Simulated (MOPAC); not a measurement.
# PM6-DH+ run of ZnNH2Br (SMILES [NH2][Zn][Br]), part 2 of 2

MOPAC 23.2.5. Earlier steps stand in the parts before.

**3. The doublet cation: a geometry optimisation at PM6-DH+**

Input file run.mop:

```
PM6-DH+ DISP DOUBLET CHARGE=1 UHF CYCLES=300 GNORM=0.05 THREADS=1 AUX(PRECISION=6)
PM6-DH+ optimise

N -0.496742 1 0.607771 1 -0.348764 1
Zn 0.599972 1 -0.556936 1 0.269942 1
Br 1.971186 1 -2.010760 1 1.041999 1
H -0.939078 1 0.578529 1 -1.255755 1
H -0.812197 1 1.436372 1 0.134037 1
```

Launch:

```bash
mopac run.mop
```

run.out:

```text
MOPAC v23.2.5
PM6-DH+ CALCULATION RESULTS

 *  PM6-DH+    - CORRECT DISPERSION AND HYDROGEN BOND TERMS USING PM6-DH+
 *  DOUBLET    - SPIN STATE DEFINED AS A DOUBLET
 *  UHF        - UNRESTRICTED HARTREE-FOCK CALCULATION
 *
 *
 *
 *                 CHARGE ON SYSTEM = +1
 *
 *
 *
 *  THREADS=1  - MULTI-THREADING NOT USED
 *  CYCLES=    - DO A MAXIMUM OF 300 STEPS
 *  GNORM      - EXIT WHEN GRADIENT NORM DROPS BELOW 0.050
 *  AUX        - OUTPUT AUXILIARY INFORMATION
 *  DISP       - PRINT DISPERSION AND HYDROGEN BOND ENERGIES
PM6-DH+ DISP DOUBLET CHARGE=1 UHF CYCLES=300 GNORM=0.05 THREADS=1 AUX(PRECISION=6)
 PM6-DH+ optimise

   ATOM   CHEMICAL          X               Y               Z
  NUMBER   SYMBOL      (ANGSTROMS)     (ANGSTROMS)     (ANGSTROMS)

     1       N         -0.49674200  *   0.60777100  *  -0.34876400  *
     2      Zn          0.59997200  *  -0.55693600  *   0.26994200  *
     3      Br          1.97118600  *  -2.01076000  *   1.04199900  *
     4       H         -0.93907800  *   0.57852900  *  -1.25575500  *
     5       H         -0.81219700  *   1.43637200  *   0.13403700  *

          CARTESIAN COORDINATES

    NO.       ATOM           X           Y           Z

     1         N         -0.4967      0.6078     -0.3488
     2        Zn          0.6000     -0.5569      0.2699
     3        Br          1.9712     -2.0108      1.0420
     4         H         -0.9391      0.5785     -1.2558
     5         H         -0.8122      1.4364      0.1340

 "Third-Generation Hydrogen-Bonding Corrections for Semiempirical QM Methods and Force Fields"

           Empirical Formula: H2 N Zn Br  =     5 atoms

      MOLECULAR POINT GROUP   :   C2v

 DOUBLET STATE CALCULATION

          UHF CALCULATION, NO. OF ALPHA ELECTRONS =    8
                           NO. OF BETA  ELECTRONS =    7

          Geometry optimization using EF

          *********************************************
          *                                           *
          *                 WARNING                   *
          *                                           *
          *********************************************

          Dispersion parameters missing for Zinc

          *********************************************
          *                                           *
          *              END OF WARNING               *
          *                                           *
          *********************************************

          DIAGONAL MATRIX USED AS START HESSIAN

 CYCLE:     1 TIME:   0.008 TIME LEFT:  2.00D  GRAD.:   100.396 HEAT:  197.9007
 CYCLE:     2 TIME:   0.000 TIME LEFT:  2.00D  GRAD.:    87.287 HEAT:  196.9000
 CYCLE:     3 TIME:   0.000 TIME LEFT:  2.00D  GRAD.:    41.075 HEAT:  193.7407
 CYCLE:     4 TIME:   0.008 TIME LEFT:  2.00D  GRAD.:    21.023 HEAT:  192.7809
 CYCLE:     5 TIME:   0.000 TIME LEFT:  2.00D  GRAD.:    20.330 HEAT:  192.3968
 CYCLE:     6 TIME:   0.000 TIME LEFT:  2.00D  GRAD.:    12.807 HEAT:  191.8252
 CYCLE:     7 TIME:   0.008 TIME LEFT:  2.00D  GRAD.:     7.516 HEAT:  191.3955
 CYCLE:     8 TIME:   0.000 TIME LEFT:  2.00D  GRAD.:     4.456 HEAT:  191.3444
 CYCLE:     9 TIME:   0.000 TIME LEFT:  2.00D  GRAD.:     3.235 HEAT:  191.3183
 CYCLE:    10 TIME:   0.008 TIME LEFT:  2.00D  GRAD.:     2.101 HEAT:  191.3022
 CYCLE:    11 TIME:   0.000 TIME LEFT:  2.00D  GRAD.:     1.741 HEAT:  191.2978
 CYCLE:    12 TIME:   0.000 TIME LEFT:  2.00D  GRAD.:     2.718 HEAT:  191.2923
 CYCLE:    13 TIME:   0.008 TIME LEFT:  2.00D  GRAD.:     1.793 HEAT:  191.2825
 CYCLE:    14 TIME:   0.000 TIME LEFT:  2.00D  GRAD.:     1.731 HEAT:  191.2663
 CYCLE:    15 TIME:   0.000 TIME LEFT:  2.00D  GRAD.:     1.251 HEAT:  191.2581
 CYCLE:    16 TIME:   0.008 TIME LEFT:  2.00D  GRAD.:     0.606 HEAT:  191.2514
 CYCLE:    17 TIME:   0.000 TIME LEFT:  2.00D  GRAD.:     0.435 HEAT:  191.2506
 CYCLE:    18 TIME:   0.000 TIME LEFT:  2.00D  GRAD.:     0.367 HEAT:  191.2504
 CYCLE:    19 TIME:   0.000 TIME LEFT:  2.00D  GRAD.:     1.080 HEAT:  191.2504
 CYCLE:    20 TIME:   0.008 TIME LEFT:  2.00D  GRAD.:     0.415 HEAT:  191.2489
 CYCLE:    21 TIME:   0.000 TIME LEFT:  2.00D  GRAD.:     0.359 HEAT:  191.2486
 CYCLE:    22 TIME:   0.000 TIME LEFT:  2.00D  GRAD.:     0.722 HEAT:  191.2481
 CYCLE:    23 TIME:   0.008 TIME LEFT:  2.00D  GRAD.:     0.221 HEAT:  191.2476
 CYCLE:    24 TIME:   0.000 TIME LEFT:  2.00D  GRAD.:     0.110 HEAT:  191.2475
 CYCLE:    25 TIME:   0.000 TIME LEFT:  2.00D  GRAD.:     0.123 HEAT:  191.2475
 CYCLE:    26 TIME:   0.000 TIME LEFT:  2.00D  GRAD.:     0.124 HEAT:  191.2476
 CYCLE:    27 TIME:   0.008 TIME LEFT:  2.00D  GRAD.:     0.128 HEAT:  191.2475
 CYCLE:    28 TIME:   0.008 TIME LEFT:  2.00D  GRAD.:     0.937 HEAT:  191.2516
 CYCLE:    29 TIME:   0.000 TIME LEFT:  2.00D  GRAD.:     0.078 HEAT:  191.2474
 CYCLE:    30 TIME:   0.000 TIME LEFT:  2.00D  GRAD.:     0.074 HEAT:  191.2474
 CYCLE:    31 TIME:   0.000 TIME LEFT:  2.00D  GRAD.:     0.040 HEAT:  191.2474

     GRADIENT =  0.04019 IS LESS THAN CUTOFF =  0.05000

 -------------------------------------------------------------------------------
 PM6-DH+ DISP DOUBLET CHARGE=1 UHF CYCLES=300 GNORM=0.05 THREADS=1 AUX(PRECISION=6)
 PM6-DH+ optimise

     GEOMETRY OPTIMISED USING EIGENVECTOR FOLLOWING (EF).
     SCF FIELD WAS ACHIEVED

                              PM6-DH+ CALCULATION

          FINAL HEAT OF FORMATION =        191.24741 KCAL/MOL =     800.17916 KJ/MOL

          TOTAL ENERGY            =     -10501.97313 KCAL/MOL = ELECTRONIC ENERGY + CORE-CORE REPULSION
          ENERGY OF ATOMS         =      10693.42139 KCAL/MOL
                              SUM =        191.44826 KCAL/MOL
          DISPERSION ENERGY       =         -0.20085 KCAL/MOL
                              SUM =        191.24741 KCAL/MOL = FINAL HEAT OF FORMATION

          TOTAL ENERGY            =       -455.40866 EV
          ELECTRONIC ENERGY       =       -888.07485 EV
          CORE-CORE REPULSION     =        432.66619 EV
          COSMO AREA              =        101.42 SQUARE ANGSTROMS
          COSMO VOLUME            =         78.37 CUBIC ANGSTROMS

          GRADIENT NORM           =          0.04019          =       0.01797 PER ATOM
          IONIZATION POTENTIAL    =         15.340191 EV
          ALPHA SOMO LUMO (EV)    =        -15.362 -6.285
          BETA  SOMO LUMO (EV)    =        -15.340 -7.472
          NO. OF ALPHA ELECTRONS  =          8
          NO. OF BETA  ELECTRONS  =          7
          MOLECULAR WEIGHT        =        161.3065         POINT GROUP:  C2v

          MOLECULAR DIMENSIONS (Angstroms)

            Atom       Atom       Distance
            H     5   Br     3     4.75927
            H     4    H     5     1.64630
            H     4   Zn     2     0.00070

          SCF CALCULATIONS        =         36

          WALL-CLOCK TIME         =      0.094 SECONDS
          COMPUTATION TIME        =      0.058 SECONDS

   ATOM   CHEMICAL          X               Y               Z
  NUMBER   SYMBOL      (ANGSTROMS)     (ANGSTROMS)     (ANGSTROMS)

     1       N         -0.60489649  *   0.72180694  *  -0.41040804  *
     2      Zn          0.62617969  *  -0.58431435  *   0.28526978  *
     3      Br          2.01626830  *  -2.05903497  *   1.06785573  *
     4       H         -1.05116629  *   0.67689114  *  -1.32845784  *
     5       H         -0.90940594  *   1.56323734  *   0.08286616  *

                             CARTESIAN COORDINATES

   1    N       -0.604896487     0.721806938    -0.410408037
   2   Zn        0.626179686    -0.584314352     0.285269781
   3   Br        2.016268301    -2.059034966     1.067855732
   4    H       -1.051166293     0.676891142    -1.328457837
   5    H       -0.909405937     1.563237339     0.082866164

           Empirical Formula: H2 N Zn Br  =     5 atoms

      MOLECULAR POINT GROUP   :   C2v

          ALPHA EIGENVALUES
 -37.68672 -30.77619 -24.05678 -22.60649 -19.92496 -18.00453 -15.36309 -15.36160
  -6.28519  -4.92097  -4.81034  -2.33999  -1.21316  -0.66375 107.74847 107.76154
 107.76699 107.98183 107.98187

           BETA EIGENVALUES
 -35.43004 -30.82857 -23.32196 -21.86412 -17.79223 -15.34860 -15.34019  -7.47169
  -5.74263  -5.50761  -4.94232  -2.58665  -0.94077  -0.18752 107.65472 107.70295
 107.71099 108.03135 108.03140

              NET ATOMIC CHARGES AND DIPOLE CONTRIBUTIONS

  ATOM NO.   TYPE          CHARGE      No. of ELECS.   s-Pop       p-Pop       d-Pop
    1          N          -0.033194        5.0332     1.51126     3.52194
    2         Zn           0.431948        1.5681     1.06109     0.50696
    3         Br           0.078323        6.9217     1.96237     4.95762     0.00169
    4          H           0.261441        0.7386     0.73856
    5          H           0.261483        0.7385     0.73852
 DIPOLE           X         Y         Z       TOTAL
 POINT-CHG.    -6.013     6.380    -3.393     9.401
 HYBRID        -0.568     0.603    -0.320     0.888
 SUM           -6.582     6.983    -3.712    10.289

          ATOMIC ORBITAL ELECTRON POPULATIONS

     Atom    s        px        py        pz      x^2-y^2     xz        z^2       yz        xy
    1  N   1.51126   1.12443   1.20285   1.19465
    2 Zn   1.06109   0.19289   0.20784   0.10622
    3 Br   1.96237   1.58566   1.54200   1.82996   0.00015   0.00027   0.00018   0.00030   0.00078
    4  H   0.73856
    5  H   0.73852

                    (SZ)    =    0.500000
                    (S**2)  =    0.775325

          ATOMIC ORBITAL SPIN POPULATIONS

    Atom   Total    s     px     py     pz   x^2-y^2  xz     z^2    yz     xy
         Atomic
    1  N  1.1997  0.075  0.608  0.308  0.208
    2 Zn -0.0819 -0.000 -0.030 -0.036 -0.015
    3 Br -0.0100  0.001 -0.005 -0.009  0.003 -0.000  0.000  0.000  0.000  0.000
    4  H -0.0539 -0.054
    5  H -0.0539 -0.054

 *                    *
 * JOB ENDED NORMALLY *
 *                    *

 TOTAL JOB TIME:             0.09 SECONDS

 == MOPAC DONE ==
```

Wall time 0.12 s (1 thread of AMD EPYC 9R14 (Zen 4), shared host).

The path in brief:

```tsv
step	energy from the first frame kept (eV)	largest force (eV/Å)
0	0.0000	3.5435
2	-0.1804	0.9900
4	-0.2387	0.5759
6	-0.2821	0.2387
8	-0.2854	0.0928
10	-0.2863	0.0622
12	-0.2870	0.0499
14	-0.2880	0.0376
16	-0.2884	0.0133
18	-0.2884	0.0280
20	-0.2885	0.0101
22	-0.2885	0.0060
24	-0.2885	0.0034
26	-0.2885	0.0036
28	-0.2885	0.0026
30	-0.2885	0.0011
```

After the run. Bond lengths: N1–Zn2 1.925 Å, Zn2–Br3 2.172 Å, N1–H4 1.022 Å, N1–H5 1.022 Å. Angles: N1–Zn2–Br3 179.9°, Zn2–N1–H4 125.0°, Zn2–N1–H5 125.1°, H4–N1–H5 109.9°.

**4. Results**

This closing draws on all 2 parts.

At PM6-DH+:

| quantity | value |
| --- | --- |
| run 1, PM6-DH+: total energy at the end | -17.04102 Eh |
| run 1, PM6-DH+: dipole moment | 1.28 D |
| run 1, PM6-DH+: HOMO energy | -9.29 eV |
| run 1, PM6-DH+: LUMO energy | -0.71 eV |
| run 1, PM6-DH+: HOMO–LUMO gap | 8.58 eV |
| run 1, PM6-DH+: dispersion energy | -1.07 kJ/mol |
| run 1, PM6-DH+: heat of formation | -0.2 kcal/mol |
| doublet cation: total energy at the end | -16.73596 Eh |
| doublet cation: HOMO energy (over α and β) | -15.34 eV |
| doublet cation: LUMO energy (over α and β) | -7.47 eV |
| doublet cation: dispersion energy | -0.84 kJ/mol |
| doublet cation: heat of formation | 191.2 kcal/mol |
| doublet cation: ⟨S²⟩ | 0.775 |
| adiabatic ionisation energy (to the doublet cation, no zero-point term) | 8.303 eV |

The adiabatic ionisation energy (to the doublet cation, no zero-point term) is 8.30 eV (191 kcal/mol). The optimisation (run 1, PM6-DH+) took 23 steps and changed the energy by -0.099 eV. The optimisation (doublet cation) took 30 steps and changed the energy by -0.289 eV.
